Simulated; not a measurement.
**Pb (Fm-3m): test of the smearing width in Python**

How much does the smearing width move the energy of Pb (Fm-3m)? Aim: a test of the smearing width, for Pb (Fm-3m), run from a script.

Program: an electronic-structure code, driven from Python. Level of theory: DFT PBE, plane waves, PAW. These are calculated values, not measurements.

## Step 1: The system

Symmetry: Fm-3m, No. 225, cubic system. The conventional cell has a = 4.950 Å, b = 4.950 Å, c = 4.950 Å, α = 90.00°, β = 90.00°, γ = 90.00°. Pb (site symmetry m-3m) has 12 Pb at 3.50 Å as nearest neighbours.

The script holds or builds the structure itself.

## Step 2: The script

File smear_pb.py:

```python
'''Smearing width test for Pb.'''

import dft as az
from tabulate import tabulate

system = (
    az.Lattice.from_parameters(3.500207, 3.500207, 3.500207, alpha=60.0, beta=60.0, gamma=60.0)
    .atom('Pb', (0.0, 0.0, 0.0))
)

calc = system.calculation()
calc = calc.functional('pbe')
calc = calc.kpoints(9)
calc = calc.scf(tolerance=1e-08)

rows = []
for value in [0.25, 0.15, 0.1, 0.05, 0.025]:
    data = calc.occupations('methfessel_paxton', width=value).run().report
    rows.append((value, data['free_energy_ev'] / len(data['lattice']['sites']), data['n_iterations'], data['n_kpoints']))

print(tabulate(rows, headers=['width (eV)', 'F/atom (eV)', 'iterations', 'k-points'], floatfmt='.4f', tablefmt='grid'))

# the last row is the reference
for row in rows[:-1]:
    shift = 1000 * (row[1] - rows[-1][1])
    print(f'{row[0]}: {shift:+.2f} meV/atom' + ('  (within 1 meV)' if abs(shift) < 1 else ''))
```

## Step 3: The input behind the calls

The package turns the script's settings into the engine's input (first run):

```yaml
crystal:
  lattice:
    a: 3.500207
    b: 3.500207
    c: 3.500207
    alpha: 60.0
    beta: 60.0
    gamma: 60.0
  atoms:
    - { symbol: Pb, position: [0.0, 0.0, 0.0] }
kpoints:
  mp_grid:
    grid: [9, 9, 9]
hamiltonian:
  xc: pbe
scf:
  convergence:
    dr2_threshold: 1.0e-08
  occupations:
    method: methfessel_paxton
    width: 0.25
```

## Step 4: Running it

On the command line:

```console
$ python smear_pb.py
```

What it wrote:

```text
DeckWarning: basis.ecutwfc = 420 eV, auto-derived from the records' recommended cutoffs: set by Pb (normal level)
+--------------+---------------+--------------+------------+
|   width (eV) |   F/atom (eV) |   iterations |   k-points |
+==============+===============+==============+============+
|       0.2500 |   -11906.4188 |            5 |         35 |
+--------------+---------------+--------------+------------+
|       0.1500 |   -11906.4197 |            6 |         35 |
+--------------+---------------+--------------+------------+
|       0.1000 |   -11906.4196 |            6 |         35 |
+--------------+---------------+--------------+------------+
|       0.0500 |   -11906.4192 |            6 |         35 |
+--------------+---------------+--------------+------------+
|       0.0250 |   -11906.4189 |            6 |         35 |
+--------------+---------------+--------------+------------+
0.25: +0.09 meV/atom  (within 1 meV)
0.15: -0.73 meV/atom  (within 1 meV)
0.1: -0.65 meV/atom  (within 1 meV)
0.05: -0.23 meV/atom  (within 1 meV)
```

(Warnings from the package without file and line.)

Run time: 2.7 s. Hardware: 1 thread, shared host.

## Step 5: What changed from run to run

The engine's inputs for some of the other runs:

Run 2, against run 1:

```diff
@@ -21 +21 @@
-    width: 0.25
+    width: 0.15
```

Run 3, against run 1:

```diff
@@ -21 +21 @@
-    width: 0.25
+    width: 0.1
```

Run 4, against run 1:

```diff
@@ -21 +21 @@
-    width: 0.25
+    width: 0.05
```

Lines on the test bed's own set-up are left out of the output.

## Step 6: The runs side by side

The 5 runs, in the order started:

| run | width (eV) | energy from run 5 (meV/atom) | the same at zero width (meV/atom) | SCF cycles | CPU time (s) |
| --- | --- | --- | --- | --- | --- |
| 1 | 0.25 | 0.09 | -0.30 | 5 | 0.48 |
| 2 | 0.15 | -0.73 | -1.00 | 6 | 0.47 |
| 3 | 0.1 | -0.65 | -0.53 | 6 | 0.33 |
| 4 | 0.05 | -0.23 | -0.17 | 6 | 0.35 |
| 5 | 0.025 | 0.00 | 0.00 | 6 | 0.42 |

Energies are free energies F = E - TS of the smeared occupations. 

## Step 7: Outcome

| quantity | value |
| --- | --- |
| runs compared | 5 |
| last run but one, from the last | -0.23 meV/atom |
| within 5 meV/atom of the last run from | 0.25 |

From width 0.25 eV on, the energy stays within 1 meV/atom of the last run. The last run is only the end of the list, not the zero-width limit. F spreads over 0.8 meV/atom, the estimate for zero width over 1.0. Notes:
- The mesh is modest for a metal, so energies can be off by several to tens of meV an atom and pressures by half a GPa or more; differences at equal mesh fare better.
- The narrowest width needs the finest mesh, so the last row is no converged reference.
- Spin-orbit coupling, which matters for elements this heavy, is left out.
